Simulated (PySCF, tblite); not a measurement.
**C₂H₉BrOSi₃: geometry, infrared bands and NMR shifts**

Wanted: the infrared bands and NMR shifts of C₂H₉BrOSi₃ (`C=C[Si@H](Br)[SiH2]O[SiH3]`), by calculation.

Programs: tblite 0.8.0 and PySCF 2.14.0, with density-fitted response routines of our own. Each step states its level of theory. These are calculated values for one molecule in the gas phase, unless marked as measured. Atoms count from 0, in the outputs and in this text.

**1. Starting geometry**

16 atoms, charge 0, multiplicity 1; geometry from: force field or distance geometry start.

Bonds of the start (Å): C0–C1 1.36, C1–Si2 1.86, Si2–Br3 2.27, Si2–Si4 2.23, Si4–O5 1.71, O5–Si6 1.70, C0–H7 1.09, C0–H8 1.07, C1–H9 1.07, Si2–H10 1.45, Si4–H11 1.48, Si4–H12 1.49, Si6–H13 1.47, Si6–H14 1.48, Si6–H15 1.47.

**2. Geometry optimisation with GFN2-xTB**

Job settings and geometry (Å):

```
{"job": {"kind": "relax", "xc": "GFN2-xTB", "basis": "xTB"}, "charge": 0, "multiplicity": 1}
C      2.553300     1.212300     0.598800
C      1.512600     0.762600    -0.157200
Si     1.078300    -1.020400     0.129900
Br     2.583500    -2.274000    -1.013900
Si    -1.010800    -1.494300    -0.491600
O     -1.820400    -0.187500    -1.243600
Si    -2.442700     0.963000    -0.150500
H      2.984700     0.476300     1.276200
H      2.896000     2.222600     0.526300
H      0.993700     1.391800    -0.850900
H      1.227900    -1.370400     1.531300
H     -1.771800    -1.972700     0.690100
H     -0.903800    -2.642400    -1.428400
H     -1.620700     2.177600    -0.265100
H     -2.415800     0.456400     1.237100
H     -3.851500     1.307800    -0.399900
```

Run with:

```
$ OMP_NUM_THREADS=1 python probes_run.py task.json out
```

The driver reads the jobs from task.json and runs them one after another.

**Question.** This job is followed by: GFN2-xTB harmonic vibrations, gas phase; GIAO PBE0/pcSseg-1 NMR shielding, non-relativistic, gas phase. Predict these results of the whole session: strongest single infrared mode (GFN2-xTB); zero-point energy (GFN2-xTB); ¹³C shifts against TMS (PBE0/pcSseg-1); ¹H shifts against TMS (PBE0/pcSseg-1, means over atoms taken as alike); ²⁹Si shifts against TMS (PBE0/pcSseg-1); ⁷⁹Br shifts against HBr (PBE0/pcSseg-1); ¹⁷O shifts against H2O (PBE0/pcSseg-1); surface potential, least and greatest.

The runs gave:

```
                                                              quantity                                         value
                             strongest single infrared mode (GFN2-xTB)                         1090 cm⁻¹, 595 km/mol
                                          zero-point energy (GFN2-xTB)                                 60.2 kcal/mol
                                ¹³C shifts against TMS (PBE0/pcSseg-1)                              148.4, 143.0 ppm
¹H shifts against TMS (PBE0/pcSseg-1, means over atoms taken as alike)  6.79, 6.50, 6.37, 5.92, 5.52, 5.47, 5.08 ppm
                               ²⁹Si shifts against TMS (PBE0/pcSseg-1)                       -31.2, -31.2, -39.5 ppm
                               ⁷⁹Br shifts against HBr (PBE0/pcSseg-1)                                      -186 ppm
                                ¹⁷O shifts against H2O (PBE0/pcSseg-1)                                     -10.2 ppm
                                 surface potential, least and greatest                            -0.68 V and 1.42 V
```

**Reading.** The optimisation took 255 steps and gained 1.006 eV; among the close pairs (by a distance rule), Si4–O5 changed most, from 1.711 to 1.622 Å. The lowest mode is slightly imaginary (17i cm⁻¹), a soft motion within the noise of the Hessian, so the minimum is not strictly shown. The strongest single mode, at 1090 cm⁻¹, moves mainly O5. GFN2-xTB is a fitted tight-binding method: band positions and strengths are rough. Its intensities can rank the bands wrongly. The most deshielded carbon is C1 (alkene CH), at 148.4 ppm: as expected for a trigonal carbon in a double bond. H9 (hydrogen on an alkene CH) lies farthest downfield among hydrogen, at 6.79 ppm; attached to an sp2 carbon and in the plane of the double bond. At PBE0/pcSseg-1: The widest tensor belongs to Br3: span 331 ppm, with a paramagnetic part of -317 ppm. At PBE0/pcSseg-1, counted by nearest atom on the grid, the HOMO lies on Br3 39 %; Si2, Si4 about 11 % each, the LUMO on Si2 20 %; Si4 14 %. Spin-orbit coupling is left out, which matters for shieldings and couplings at and beside the heavy atoms.

Wall-clock, with 16 atoms in the input: PBE0/pcSseg-1 NMR shielding in PySCF, 95 s, on one thread of Arm Neoverse N1. Time covers all that its run computed. The hosts were shared with other jobs.
